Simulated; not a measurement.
# Sb3Pt: a trial structure relaxed

Aim: relax Sb3Pt from this start, Ni3Sn (D0_19) type (P6_3/mmc, No. 194), and see where it ends.

Method: DFT PBE, scalar-relativistic, plane waves, PAW.

## Step 1: Starting point

The structure is hexagonal, space group P6_3/mmc (No. 194). Conventional cell: a = 6.607 Å, b = 6.607 Å, c = 5.303 Å, α = 90.00°, β = 90.00°, γ = 120.00°. Sb (site symmetry mm2) has 4 Pt at 3.26 to 3.30 Å and 8 Sb at 3.27 to 3.31 Å as nearest neighbours. Pt (site symmetry -6m2) is surrounded by 12 Sb at 3.26 to 3.30 Å.

As a file:

```
CELL_PARAMETERS angstrom
6.60667 0.00000 0.00000
-3.30334 5.72155 0.00000
0.00000 0.00000 5.30288
ATOMIC_POSITIONS crystal
Sb 0.83300 0.66600 0.25000
Sb 0.16700 0.83300 0.75000
Sb 0.33400 0.16700 0.25000
Sb 0.16700 0.33400 0.75000
Sb 0.83300 0.16700 0.25000
Sb 0.66600 0.83300 0.75000
Pt 0.33333 0.66667 0.25000
Pt 0.66667 0.33333 0.75000
```

## Step 2: Quick check of gap, pressure and forces

The input, input.yaml:

```yaml
crystal:
  lattice:
    - [6.606674332, 0.0, 0.0]
    - [-3.303337166, 5.721547806, 0.0]
    - [0.0, 0.0, 5.3028755105]
  atoms:
    - { symbol: Sb, position: [0.833, 0.666, 0.25] }
    - { symbol: Sb, position: [0.167, 0.833, 0.75] }
    - { symbol: Sb, position: [0.334, 0.167, 0.25] }
    - { symbol: Sb, position: [0.167, 0.334, 0.75] }
    - { symbol: Sb, position: [0.833, 0.167, 0.25] }
    - { symbol: Sb, position: [0.666, 0.833, 0.75] }
    - { symbol: Pt, position: [0.3333333333, 0.6666666667, 0.25] }
    - { symbol: Pt, position: [0.6666666667, 0.3333333333, 0.75] }
basis:
  ecutwfc: 420
kpoints:
  mp_grid: { grid: [3, 3, 4] }
hamiltonian:
  xc: pbe
scf:
  occupations: { method: gaussian, width: 0.1 }
  lower_state_search: "off"
output:
  forces: true
  stress: true
  eigenvalues: true
```

Command:

```console
dft run input.yaml --threads 1 --pin off --max-ram 2560MiB --backend cpu --events-out ev --progress --plain --runs-dir out
```

What it wrote (excerpt; [...] marks lines left out):

```text
Warning: RAYON_NUM_THREADS=1 ignored (pool sized by the plan → 1); use --threads N
[...]
Pseudopotentials: kind: paw
Pseudopotential: Sb, paw, valence charge 15, recommended cutoff 420 eV (normal), Sb.paw
Pseudopotential: Pt, paw, valence charge 18, recommended cutoff 420 eV (normal), Pt.paw
Functional definition: PBE
[...]
Crystal: 8 atoms, lattice volume = 200.451 Å³
Basis set: ecut = 420 eV, 3869 PW (Γ), exchange–correlation on 90×90×72 points (8 copies of the dense FFT grid, shifted against one another)
Bands: 76, of which v1, the nominal top of the filled ones, is band 63 counted from 1 (62 counted from 0)
Symmetry: 24 space group operations
Space group: P63/mmc (ITA 194), of the structure as read, at distance tolerance 5.9e-5 Å
[...]
Entropy (-TS):   -0.030281 eV (-3.785 meV/atom)
Fermi energy:    12.657151 eV
[...]
--- Forces (eV/Å), atoms counted from 1 ---
  atom   1  Sb     0.00000000    -0.88520969    -0.00000000
  atom   2  Sb     0.76661408    -0.44260484    -0.00000000
  atom   3  Sb     0.76661408     0.44260484     0.00000000
  atom   4  Sb     0.00000000     0.88520969     0.00000000
  atom   5  Sb    -0.76661408     0.44260484     0.00000000
  atom   6  Sb    -0.76661408    -0.44260484    -0.00000000
  atom   7  Pt     0.00000000    -0.00000000    -0.00000000
  atom   8  Pt    -0.00000000     0.00000000     0.00000000
[...]
--- Stress (GPa, compression-positive) ---
       -4.746798      -0.000000       0.000000
        0.000000      -4.746798       0.000000
        0.000000       0.000000      -3.177521
  P = ⅓ Tr σ = -4.2237 GPa (-42.237 kbar)
--- Band table (eV; the first three rows and the last of 9) ---
[...]
```

Wall time 4.7 s (1 thread of Intel Xeon Platinum 8488C (Sapphire Rapids), shared host); peak memory 0.55 GiB.

From the probe: pressure -4.2 GPa, largest force 0.89 eV/Å, gap on this mesh none (metal). Stress or forces are large, so a loose relaxation on a coarse mesh comes first.

[end of part 1 of 4]
